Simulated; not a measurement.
# KPd7: one candidate of a structure search

Where does this trial cell of KPd7 go when cell and atoms are let free?

Method: DFT PBE, scalar-relativistic, plane waves, PAW.

## (1) Starting point

Symmetry: P6/mmm, No. 191, hexagonal system. The conventional cell has a = 4.609 Å, b = 4.609 Å, c = 7.662 Å, α = 90.00°, β = 90.00°, γ = 120.00°. K (site symmetry 6/mmm) is surrounded by 12 Pd at 2.98 Å. Pd (site symmetry 3m) has 5 Pd at 2.49 to 2.68 Å as nearest neighbours. Pd (site symmetry -6m2) is surrounded by 8 Pd at 2.49 to 2.66 Å. Around Pd (site symmetry 6/mmm) lie 6 Pd at 2.66 Å.

Structure file:

```
CELL_PARAMETERS angstrom
4.60949 0.00000 0.00000
-2.30474 3.99193 0.00000
0.00000 0.00000 7.66193
ATOMIC_POSITIONS crystal
K 0.00000 0.00000 0.00000
Pd 0.33333 0.66667 0.82530
Pd 0.66667 0.33333 0.82530
Pd 0.66667 0.33333 0.17470
Pd 0.33333 0.66667 0.17470
Pd 0.33333 0.66667 0.50000
Pd 0.66667 0.33333 0.50000
Pd 0.00000 0.00000 0.50000
```

Recipe of the guess: random cell by space group and Wyckoff sites (P6/mmm, No. 191). Lengths come from tabulated atomic sizes and are only a guess.

## (2) The guess as it stands, on a coarse mesh

Contents of input.yaml:

```yaml
crystal:
  lattice:
    - [4.60948558, 0.0, 0.0]
    - [-2.30474279, 3.99193161, 0.0]
    - [0.0, 0.0, 7.6619296]
  atoms:
    - { symbol: K, position: [0.0, 0.0, 0.0] }
    - { symbol: Pd, position: [0.33333333, 0.66666667, 0.82530426] }
    - { symbol: Pd, position: [0.66666667, 0.33333333, 0.82530426] }
    - { symbol: Pd, position: [0.66666667, 0.33333333, 0.17469574] }
    - { symbol: Pd, position: [0.33333333, 0.66666667, 0.17469574] }
    - { symbol: Pd, position: [0.33333333, 0.66666667, 0.5] }
    - { symbol: Pd, position: [0.66666667, 0.33333333, 0.5] }
    - { symbol: Pd, position: [0.0, 0.0, 0.5] }
basis:
  ecutwfc: 420
kpoints:
  mp_grid: { grid: [6, 6, 2] }
hamiltonian:
  xc: pbe
scf:
  occupations: { method: gaussian, width: 0.1 }
  lower_state_search: "off"
output:
  forces: true
  stress: true
  eigenvalues: true
```

On the command line:

```
> dft run input.yaml --threads 1 --pin off --max-ram 2560MiB --backend cpu --events-out ev --progress --plain --runs-dir out
```

Log (excerpt; [...] marks lines left out):

```text
Warning: RAYON_NUM_THREADS=1 ignored (pool sized by the plan → 1); use --threads N
[...]
Pseudopotentials: kind: paw
Pseudopotential: K, paw, valence charge 9, recommended cutoff 420 eV (normal), K.paw
Pseudopotential: Pd, paw, valence charge 18, recommended cutoff 420 eV (normal), Pd.paw
Functional definition: PBE
[...]
Crystal: 8 atoms, lattice volume = 140.985 Å³
Basis set: ecut = 420 eV, 2779 PW (Γ), exchange–correlation on 64×64×108 points (8 copies of the dense FFT grid, shifted against one another)
Bands: 81, of which v1, the nominal top of the filled ones, is band 68 counted from 1 (67 counted from 0)
Symmetry: 24 space group operations
Space group: P6/mmm (ITA 191), of the structure as read, at distance tolerance 5.2e-5 Å
[...]
Entropy (-TS):   -0.073765 eV (-9.221 meV/atom)
Fermi energy:    15.154790 eV
[...]
--- Forces (eV/Å), atoms counted from 1 ---
  atom   1  K     -0.00000000    -0.00000000     0.00000000
  atom   2  Pd    -0.00000000    -0.00000000     0.22205109
  atom   3  Pd     0.00000000     0.00000000     0.22205109
  atom   4  Pd     0.00000000     0.00000000    -0.22205109
  atom   5  Pd    -0.00000000    -0.00000000    -0.22205109
  atom   6  Pd    -0.00000000     0.00000000    -0.00000000
  atom   7  Pd     0.00000000    -0.00000000     0.00000000
  atom   8  Pd    -0.00000000    -0.00000000     0.00000000
[...]
--- Stress (GPa, compression-positive) ---
        7.487452       0.000000      -0.000000
        0.000000       7.487452       0.000000
       -0.000000       0.000000      12.213233
  P = ⅓ Tr σ = 9.0627 GPa (90.627 kbar)
--- Band table (eV; the first three rows and the last of 14) ---
[...]
```

It took 5 s on 1 thread of INTEL XEON PLATINUM 8581C at 2.10GHz (Emerald Rapids), shared host; peak memory 0.51 GiB.

The probe gives pressure 9.1 GPa, largest force 0.22 eV/Å, gap on this mesh none (metal). A guess like this is first relaxed loosely on the coarse mesh.

(Part 1 of 4 ends here.)
